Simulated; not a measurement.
# Au: structure types compared, part 4 of 4

Aim: relax 2 candidate structures of Au by the same steps and rank them by energy.

DFT PBEsol, scalar-relativistic, plane waves, PAW.

### Step 8. Relaxing cell and atoms (candidate B)

Input file input.yaml:

```yaml
crystal:
  lattice:
    - [4.52904004, 0.0, 0.0]
    - [-2.26452002, 3.9222637294, 0.0]
    - [0.0, 0.0, 5.1670604709]
  atoms:
    - { symbol: Au, position: [0.0, 0.0, 0.25] }
    - { symbol: Au, position: [0.0, 0.0, 0.75] }
    - { symbol: Au, position: [0.3333333333, 0.6666666667, 0.75] }
    - { symbol: Au, position: [0.6666666667, 0.3333333333, 0.25] }
basis:
  ecutwfc: 420
kpoints:
  mp_grid: { grid: [12, 12, 10] }
hamiltonian:
  xc: pbesol
scf:
  occupations: { method: gaussian, width: 0.1 }
output:
  forces: true
  stress: true
  eigenvalues: true
relax:
  adjacent_minimum: "off"
  f_tol: 0.01
  max_steps: 80
  cell: { stress_tol: 0.05 }
```

Standard output:

```text
Warning: RAYON_NUM_THREADS=1 ignored (pool sized by the plan → 1); use --threads N
Engine: dft, aarch64-unknown-linux-gnu
Pseudopotentials: kind: paw
Pseudopotential: Au, paw, valence charge 19, recommended cutoff 420 eV (normal), Au.paw
Functional definition: PBEsol
  exchange = pbesol_x
  correlation = pbesol_c
Crystal: 4 atoms, lattice volume = 91.788 Å³
Basis set: ecut = 420 eV, 1811 PW (Γ), exchange–correlation on 64×64×72 points (8 copies of the dense FFT grid, shifted against one another)
Bands: 46, of which v1, the nominal top of the filled ones, is band 38 counted from 1 (37 counted from 0)
Symmetry: 24 space group operations
Space group: P63/mmc (ITA 194), of the structure as read, at distance tolerance 4.5e-5 Å
k-points: 114 of 1440
Non-local potential: Au, projectors of the file, l = 0: 3, l = 1: 2, l = 2: 2, l = 3: 1
PAW form: soft (Blöchl's): semilocal exchange-correlation on the pseudo side does not see the compensation charge
PAW frozen core: Au, regenerated for the run's functional, and the local potential with it (the file was generated under x = pbe(κ = 0.804, μ = 0.2195149727645171), c = pbe(β = 0.06672455060314922))
PAW one-centre angular grid: Au, 590 points (default); XC on 64 Gauss nodes
Initial density: superposition of atomic densities (neutral atoms: chi_scale 0, normalization atom), corrected by the library's trained network
Initial wavefunctions: pseudopotential atomic-orbital guess
Functional: x = pbesol(κ = 0.804, μ = 0.12345679012345678), c = pbesol(β = 0.046)
SCF iter   1: F=—  HF=-52025.594259 eV  |F-HF|=—  |Δ(HF+E_count)|=         —  Δρ=5.45e-3  dr2=2.67e-2  ethr=1.77e-3  ⟨swp⟩=6.2  Hψ=19007  notcnv=0  defer=48
preconditioner: auto → LDOS  [metal: Δε(μ)=0.030 eV  Ē_g=8.988 eV  σ=0.100 eV  W_gap=0.17  n_scr=22 (ndim 8)  ℏωp=25.7 eV  f_vac=0.049  D(μ)=1.74/eV (n_scr^D=8)  β→1.0]
SCF iter   2: F=—  HF=-52025.596073 eV  |F-HF|=—  |Δ(HF+E_count)|=   1.81e-3  Δρ=4.81e-3  dr2=1.95e-2  ethr=3.51e-5  ⟨swp⟩=2.4  Hψ=9652  notcnv=0  defer=98
SCF iter   3: F=—  HF=-52025.590315 eV  |F-HF|=—  |Δ(HF+E_count)|=   5.76e-3  Δρ=6.63e-4  dr2=4.31e-4  ethr=2.57e-5  ⟨swp⟩=2.5  Hψ=8116  notcnv=0  defer=98
SCF iter   4: F=—  HF=-52025.590235 eV  |F-HF|=—  |Δ(HF+E_count)|=   8.00e-5  Δρ=7.26e-5  dr2=4.50e-6  ethr=5.67e-7  ⟨swp⟩=2.0  Hψ=7865  notcnv=0  defer=98
SCF iter   5: F=—  HF=-52025.590216 eV  |F-HF|=—  |Δ(HF+E_count)|=   1.88e-5  Δρ=1.68e-5  dr2=2.30e-7  ethr=5.93e-9  ⟨swp⟩=2.0  Hψ=7552  notcnv=0  defer=98
SCF iter   6: F=-52025.590216 eV  HF=-52025.590216 eV  |F-HF|=9.34e-9  |Δ(HF+E_count)|=   1.62e-8  Δρ=4.56e-6  dr2=1.37e-8  ethr=1.32e-10  ⟨swp⟩=9.1  Hψ=21800  notcnv=0
SCF 1 converged in 6 iterations: F = -52025.590216 eV  dr2 = 1.37e-8
relax step   1: F+E_penalty+E_count = -52025.59021594 eV  Δ(F+E_penalty+E_count) = +0.000e0 eV  max|allowed force component| = 1.110e-16 eV/Å  Δτ_max = 0.0000 Å  P = -0.318 GPa  Ω = 91.788 Å³  (6 SCF iters, dr2 threshold 1.00e-7 eV, accepted)
Crystal: 4 atoms, lattice volume = 91.143 Å³
Initial density: handed on by an earlier stage of this run
Initial wavefunctions: those handed on with the density
iter 1 solved again at ethr=4.44e-7 eV; its pass at ethr=3.10e-3 eV (dr2=3.38e-4 eV) is discarded
SCF iter   1: F=—  HF=-52025.590658 eV  |F-HF|=—  |Δ(HF+E_count)|=         —  Δρ=4.60e-4  dr2=2.21e-4  ethr=4.44e-7  ⟨swp⟩=3.1  Hψ=23653  notcnv=0
preconditioner: auto → LDOS  [metal: Δε(μ)=0.030 eV  Ē_g=9.061 eV  σ=0.100 eV  W_gap=0.16  n_scr=22 (ndim 8)  ℏωp=25.8 eV  f_vac=0.043  D(μ)=1.68/eV (n_scr^D=8)  β→1.0]
SCF iter   2: F=—  HF=-52025.590631 eV  |F-HF|=—  |Δ(HF+E_count)|=   2.71e-5  Δρ=4.02e-4  dr2=1.37e-4  ethr=2.91e-7  ⟨swp⟩=2.0  Hψ=7998  notcnv=0
SCF iter   3: F=—  HF=-52025.590592 eV  |F-HF|=—  |Δ(HF+E_count)|=   3.86e-5  Δρ=6.66e-5  dr2=4.86e-6  ethr=1.80e-7  ⟨swp⟩=2.0  Hψ=8268  notcnv=0
SCF iter   4: F=-52025.590591 eV  HF=-52025.590591 eV  |F-HF|=1.30e-8  |Δ(HF+E_count)|=   1.26e-6  Δρ=9.22e-6  dr2=6.49e-8  ethr=5.26e-10  ⟨swp⟩=3.7  Hψ=20377  notcnv=0
SCF 2 converged in 4 iterations: F = -52025.590591 eV  dr2 = 6.49e-8
relax step   2: F+E_penalty+E_count = -52025.59059099 eV  Δ(F+E_penalty+E_count) = -3.751e-4 eV  max|allowed force component| = 2.215e-16 eV/Å  Δτ_max = 0.0000 Å  P = +0.322 GPa  Ω = 91.143 Å³  energy of the carried Pulay correction = +1.465e-4 eV  (4 SCF iters, dr2 threshold 4.00e-7 eV, accepted)
Crystal: 4 atoms, lattice volume = 91.459 Å³
iter 1 solved again at ethr=6.59e-8 eV; its pass at ethr=3.10e-3 eV (dr2=5.01e-5 eV) is discarded
SCF iter   1: F=—  HF=-52025.590938 eV  |F-HF|=—  |Δ(HF+E_count)|=         —  Δρ=2.21e-4  dr2=5.21e-5  ethr=6.59e-8  ⟨swp⟩=3.2  Hψ=23244  notcnv=0
preconditioner: auto → LDOS  [metal: Δε(μ)=0.017 eV  Ē_g=9.044 eV  σ=0.100 eV  W_gap=0.09  n_scr=22 (ndim 8)  ℏωp=25.8 eV  f_vac=0.044  D(μ)=1.68/eV (n_scr^D=8)  β→1.0]
SCF iter   2: F=—  HF=-52025.590926 eV  |F-HF|=—  |Δ(HF+E_count)|=   1.22e-5  Δρ=1.97e-4  dr2=3.31e-5  ethr=6.59e-8  ⟨swp⟩=2.0  Hψ=8309  notcnv=0
SCF iter   3: F=—  HF=-52025.590917 eV  |F-HF|=—  |Δ(HF+E_count)|=   9.31e-6  Δρ=3.06e-5  dr2=1.04e-6  ethr=4.36e-8  ⟨swp⟩=2.0  Hψ=7967  notcnv=0
SCF iter   4: F=-52025.590917 eV  HF=-52025.590917 eV  |F-HF|=8.29e-10  |Δ(HF+E_count)|=   2.93e-7  Δρ=3.88e-6  dr2=1.15e-8  ethr=5.26e-10  ⟨swp⟩=5.3  Hψ=20069  notcnv=0
SCF 3 converged in 4 iterations: F = -52025.590917 eV  dr2 = 1.15e-8
relax step   3: F+E_penalty+E_count = -52025.59091656 eV  Δ(F+E_penalty+E_count) = -3.256e-4 eV  max|allowed force component| = 2.538e-16 eV/Å  Δτ_max = 0.0000 Å  P = -0.000 GPa  Ω = 91.459 Å³  energy of the carried Pulay correction = +7.400e-5 eV  (4 SCF iters, dr2 threshold 4.00e-7 eV, accepted)
Initial wavefunctions: pseudopotential atomic-orbital guess (no wavefunctions were taken with the density)
iter 1 solved again at ethr=1.94e-7 eV; its pass at ethr=3.10e-3 eV (dr2=1.47e-4 eV) is discarded
SCF iter   1: F=—  HF=-52025.590848 eV  |F-HF|=—  |Δ(HF+E_count)|=         —  Δρ=1.09e-5  dr2=3.14e-8  ethr=1.94e-7  ⟨swp⟩=3.0  Hψ=31174  notcnv=0
eigensolver tolerance schedule: the retry pair's looser diagonalisation over-reported the residual by 4693.29 of it (diagonalisation noise at 0.41 of the residual, at the tolerance the schedule requests for it); recorded, not acted on — ethr = c·dr2/N_el stays at c = 1.0e-1
preconditioner: auto → LDOS  [metal: Δε(μ)=0.018 eV  Ē_g=9.042 eV  σ=0.100 eV  W_gap=0.10  n_scr=22 (ndim 8)  ℏωp=25.8 eV  f_vac=0.044  D(μ)=1.68/eV (n_scr^D=8)  β→1.0]
SCF iter   2: F=—  HF=-52025.590838 eV  |F-HF|=—  |Δ(HF+E_count)|=   9.97e-6  Δρ=5.74e-6  dr2=2.33e-8  ethr=4.13e-11  ⟨swp⟩=3.0  Hψ=10452  notcnv=0
SCF iter   3: F=—  HF=-52025.590838 eV  |F-HF|=—  |Δ(HF+E_count)|=   7.04e-9  Δρ=1.21e-6  dr2=1.52e-9  ethr=3.07e-11  ⟨swp⟩=2.0  Hψ=8943  notcnv=0
SCF iter   4: F=—  HF=-52025.590838 eV  |F-HF|=—  |Δ(HF+E_count)|=  3.13e-10  Δρ=2.69e-7  dr2=5.01e-11  ethr=2.00e-12  ⟨swp⟩=2.1  Hψ=7538  notcnv=0
SCF iter   5: F=-52025.590838 eV  HF=-52025.590838 eV  |F-HF|=0.00e0  |Δ(HF+E_count)|=    0.00e0  Δρ=6.63e-8  dr2=3.93e-12  ethr=1.00e-12  ⟨swp⟩=5.1  Hψ=18256  notcnv=0
SCF 4 converged in 5 iterations: F = -52025.590838 eV  dr2 = 3.93e-12
relax step   4: F+E_penalty+E_count = -52025.59083755 eV  Δ(F+E_penalty+E_count) = +7.901e-5 eV  max|allowed force component| = 2.538e-16 eV/Å  Δτ_max = 0.0000 Å  P = +0.000 GPa  Ω = 91.459 Å³  stress off target by 1.08e-2 GPa  SCF on the basis re-selected at this cell (its energy is not comparable with the rows above)  (5 SCF iters)
basis re-selected at this cell: Δ(F+E_penalty+E_count) = +7.901e-5 eV, ΔP = +0.001 GPa vs the last step (what re-selecting the basis moved, of the pressure what is left beyond the Pulay correction that the steps carried, after the strain that the cell walked since its last selection, with what the two solves' SCF thresholds leave and, on support functions, any second-order correction that the steps lacked; it is no measure of the basis error at this ecutwfc). This SCF's stress stands 1.08e-2 GPa from its target on what of the cell is left free (relax.cell.stress_tol is 5.00e-2 GPa) and its largest allowed force component is 2.54e-16 eV/Å (relax.f_tol is 1.00e-2 eV/Å): within both
SCF converged after 5 iterations
Free energy (F): -52025.590838 eV
Harris-Foulkes:  -52025.590838 eV  (|F-HF|=0.00e0)
Internal energy: -52025.582444 eV  (E = F + TS)
E sigma→0 (E₀):  -52025.586641 eV
Entropy (-TS):   -0.008393 eV (-2.098 meV/atom)
Fermi energy:    13.405758 eV
--- Per-component energies (eV) ---
  E_band       = -1318.908360
  E_kinetic    = 2419.130679
  E_local      = -9400.704804  (includes V_loc(G=0)·N_el)
  E_nonlocal   = 310.439925
  E_hartree    = 3951.738811
  E_xc         = -902.775460
  E_vxc        = -1093.544453  (∫ρ·V_xc dr)
  E_paw        = -38264.245842  (= ΣΔE_a)
  E_vpaw       = -1457.712801  (= ΣTr[D̂ρ^β])
  E_aug_tail   = 0.005628  (compensation charges beyond the density's cutoff)
  E_ewald      = -10140.409297
  E_core_change = 1.237916  (= ΣΔE_core)
  E_smearing   = -0.008393  (= −TS)
  E_closure    = -0.000000  (closes the sum)
  Σ components = -52025.590838   (vs F -52025.590838, Δ=0.00e0)
--- Forces (eV/Å), atoms counted from 1 ---
  atom   1  Au     0.00000000    -0.00000000    -0.00000000
  atom   2  Au    -0.00000000     0.00000000     0.00000000
  atom   3  Au     0.00000000    -0.00000000    -0.00000000
  atom   4  Au    -0.00000000     0.00000000     0.00000000
  max |Σ_I F_I| component: 1.30e-16 eV/Å
--- Stress (GPa, compression-positive) ---
        0.006087       0.000000      -0.000000
        0.000000       0.006087       0.000000
       -0.000000       0.000000      -0.010802
  P = ⅓ Tr σ = 0.0005 GPa (0.005 kbar)
--- Band table (eV; the first three rows and the last of 114) ---
  k-point 0: bands = ["-91.7252", "-91.7033", "-91.0569", "-91.0567", "-43.3663", "-43.1391", "-43.1391", "-43.1013", "-43.1013", "-42.9556", "-42.5283", "-42.5283", "-42.5261", "-42.5261", "-42.3159", "-42.3096", "5.8008", "7.2187", "8.0900", "8.2457", "8.2457", "9.2265", "9.2265", "9.5216", "9.5216", "10.0824", "10.0824", "10.1073", "10.1073", "10.2227", "10.2227", "10.8233", "11.4207", "11.4207", "11.6191", "11.6191", "12.0227", "13.7303", "15.5669", "18.9440", "18.9440", "19.3764", "20.7872", "20.7872", "20.9408", "22.9165"]
  k-point 1: bands = ["-91.7247", "-91.7039", "-91.0569", "-91.0567", "-43.3564", "-43.1382", "-43.1382", "-43.1022", "-43.1022", "-42.9659", "-42.5282", "-42.5282", "-42.5262", "-42.5262", "-42.3157", "-42.3097", "5.8850", "7.2831", "8.0618", "8.2854", "8.2854", "9.2362", "9.2362", "9.5115", "9.5115", "9.9575", "9.9575", "10.1122", "10.1122", "10.3379", "10.3379", "10.8306", "11.4131", "11.4131", "11.5561", "11.5561", "11.9244", "13.1784", "16.1632", "19.0408", "19.0408", "19.4018", "20.8044", "20.8044", "20.9925", "22.5336"]
  k-point 2: bands = ["-91.7231", "-91.7054", "-91.0569", "-91.0567", "-43.3278", "-43.1355", "-43.1355", "-43.1049", "-43.1049", "-42.9956", "-42.5281", "-42.5281", "-42.5263", "-42.5263", "-42.3153", "-42.3102", "6.1244", "7.4823", "7.9726", "8.4005", "8.4005", "9.2648", "9.2648", "9.4770", "9.4770", "9.7845", "9.7845", "10.1301", "10.1301", "10.4742", "10.4742", "10.8546", "11.3893", "11.3893", "11.3985", "11.3985", "11.6125", "12.2738", "17.2393", "19.3091", "19.3091", "19.4795", "20.8410", "20.8410", "21.0929", "21.9476"]
  k-point 113: bands = ["-91.7140", "-91.7140", "-91.0571", "-91.0571", "-43.1624", "-43.1624", "-43.1305", "-43.1305", "-43.0956", "-43.0956", "-42.5530", "-42.5530", "-42.5165", "-42.5165", "-42.3134", "-42.3134", "8.0923", "8.0923", "8.3209", "8.3209", "8.6914", "8.6914", "9.0490", "9.0490", "9.1339", "9.1339", "9.4955", "9.4955", "10.6078", "10.6078", "11.1034", "11.1034", "11.4928", "11.4928", "12.5407", "12.5407", "12.8600", "12.8600", "13.2358", "13.2358", "14.6728", "14.6728", "23.6940", "23.6940", "25.0150", "25.0150"]
--- Relaxed structure (3 steps of the walk, 3 accepted, 1 SCFs on fresh bases) ---
  F+E_penalty+E_count = -52025.59083755 eV   max|allowed force component| = 2.538e-16 eV/Å   (the final SCF, on the basis selected at the relaxed cell)
  cell:  # Å, volume = 91.4587 Å³
    - [4.5278212366729855, 3.9318148687178993e-33, -5.156478516351344e-34]
    - [-2.2639106183364928, 3.921208214753478, 1.0951316862979962e-33]
    - [2.9414441112860575e-34, 1.1030415417322717e-33, 5.151287920122198]
  atoms:
    - { symbol: Au, position: [-5.862135676371232e-34, -3.9282008090416994e-34, 0.25] }
    - { symbol: Au, position: [7.596776157526383e-34, 6.547001348402831e-34, 0.7499999999999999] }
    - { symbol: Au, position: [0.3333333333333332, 0.6666666666666665, 0.7499999999999999] }
    - { symbol: Au, position: [0.6666666666666667, 0.3333333333333332, 0.25] }
```

Run time: 73 s. Hardware: 1 thread of an Arm CPU, shared host; peak memory 0.57 GiB.

Relaxation path:

```
step  E - E(step 1) (eV/cell)  largest force component (eV/Å)  pressure (GPa)  volume (Å³)
   1                   0.0000                          0.0000           -0.32        91.79
   2                  -0.0004                          0.0000            0.32        91.14
   3                  -0.0007                          0.0000            0.00        91.46
   4                  -0.0006                          0.0000            0.00        91.46
```

Step 1 is the start. Step 4 repeats the geometry before it on a plane-wave basis chosen anew for that cell, so its energy need not be comparable with the rows above.

|  | before | after | change |
| --- | --- | --- | --- |
| a (Å) | 4.529 | 4.528 | 0.0 % |
| b (Å) | 4.529 | 4.528 | 0.0 % |
| c (Å) | 5.167 | 5.151 | -0.3 % |
| volume (Å³/atom) | 22.95 | 22.86 | -0.4 % |
| shortest distance (Å) | 2.584 | 2.576 | -0.3 % |
| space group (0.01 Å) | P6_3/mmc | P6_3/mmc | same |

Forces and stress were held to the start's 24 operations: a distortion of lower symmetry was not tested.

### Step 9. Results

What follows sums up all 4 parts.

| candidate | start | space group at the end | atoms | volume (Å³/atom) | energy above the lowest (meV/atom) | gap on the mesh (eV) |
| --- | --- | --- | --- | --- | --- | --- |
| A | simple hexagonal type (P6/mmm, No. 191) | P6/mmm | 1 | 18.29 | 0.0 | 0.00 |
| B | graphite type (P6_3/mmc, No. 194) | P6_3/mmc | 4 | 22.86 | 597.9 | 0.00 |

What this shows: A (P6/mmm) is lowest, 598 meV/atom under B. The ranking holds among these candidates alone. The runs treat Au without spin-orbit coupling.
